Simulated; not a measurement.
**TaSb: a trial structure relaxed**

Aim: relax a trial structure of TaSb and see where it ends.

Method: DFT PBE, scalar-relativistic, plane waves, PAW.

### 1 Starting point

The structure is monoclinic, space group P2_1/m (No. 11). Conventional cell: a = 6.744 Å, b = 4.215 Å, c = 7.300 Å, α = 90.00°, β = 90.00°, γ = 90.00°. Ta (site symmetry m) is surrounded by 3 Sb at 2.92 Å. Around Sb (site symmetry m) lie 3 Ta at 2.92 Å.

Structure file:

```xyz
4
Lattice="6.7436 0.0000 0.0000 0.0000 4.2148 0.0000 0.0000 0.0000 7.3002" Properties=species:S:1:pos:R:3 pbc="T T T"
Ta    0.0000    3.1611    5.4752
Ta    0.0000    1.0537    1.8251
Sb    5.1252    3.1611    3.0418
Sb    1.6185    1.0537    4.2585
```

Recipe of the guess: ordered vacancies on the anion sites of cadmium iodide (P2_1/m, No. 11). Lengths come from tabulated atomic sizes and are only a guess.

### 2 A first look at the guess

The input, input.yaml:

```yaml
crystal:
  lattice:
    - [6.74364948, 0.0, 0.0]
    - [0.0, 4.21478093, 0.0]
    - [0.0, 0.0, 7.30021471]
  atoms:
    - { symbol: Ta, position: [0.0, 0.75, 0.75] }
    - { symbol: Ta, position: [0.0, 0.25, 0.25] }
    - { symbol: Sb, position: [0.76, 0.75, 0.41666667] }
    - { symbol: Sb, position: [0.24, 0.25, 0.58333333] }
basis:
  ecutwfc: 420
kpoints:
  mp_grid: { grid: [4, 4, 4] }
hamiltonian:
  xc: pbe
scf:
  occupations: { method: gaussian, width: 0.1 }
  lower_state_search: "off"
output:
  forces: true
  stress: true
  eigenvalues: true
```

The run is started by

```sh
$ dft run input.yaml --threads 1 --pin off --max-ram 2560MiB --backend cpu --events-out ev --progress --plain --runs-dir out
```

Standard output, shortened:

```text
Warning: RAYON_NUM_THREADS=1 ignored (pool sized by the plan → 1); use --threads N
[...]
Pseudopotentials: kind: paw
Pseudopotential: Ta, paw, valence charge 13, recommended cutoff 420 eV (normal), Ta.paw
Pseudopotential: Sb, paw, valence charge 15, recommended cutoff 420 eV (normal), Sb.paw
Functional definition: PBE
[...]
Crystal: 4 atoms, lattice volume = 207.494 Å³
Basis set: ecut = 420 eV, 4049 PW (Γ), exchange–correlation on 96×60×100 points (8 copies of the dense FFT grid, shifted against one another)
Bands: 34, of which v1, the nominal top of the filled ones, is band 28 counted from 1 (27 counted from 0)
Symmetry: 4 space group operations
Space group: P21/m (ITA 11), of the structure as read, at distance tolerance 5.9e-5 Å
[...]
SCF converged after 8 iterations
Free energy (F): -32825.533593 eV
[...]
E sigma→0 (E₀):  -32825.513759 eV
Entropy (-TS):   -0.039667 eV (-9.917 meV/atom)
Fermi energy:    4.068736 eV
[...]
--- Forces (eV/Å), atoms counted from 1 ---
  atom   1  Ta     0.68283169    -0.00000000    -0.91465875
  atom   2  Ta    -0.68283169     0.00000000     0.91465875
  atom   3  Sb     1.44188064     0.00000000    -0.06047883
  atom   4  Sb    -1.44188064    -0.00000000     0.06047883
[...]
--- Stress (GPa, compression-positive) ---
       -4.025740       0.000000       0.208017
        0.000000      -9.206942      -0.000000
        0.208018      -0.000000     -10.981706
  P = ⅓ Tr σ = -8.0715 GPa (-80.715 kbar)
--- Band table (eV; the first three rows and the last of 30) ---
[...]
```

It took 14 s on 1 thread of Intel Xeon at 2.70GHz, shared host; peak memory 0.53 GiB.

From the probe: pressure -8.1 GPa, largest force 1.44 eV/Å, gap on this mesh none (metal). A cheap, loose relaxation comes first.

(Part 1 of 4 ends here.)
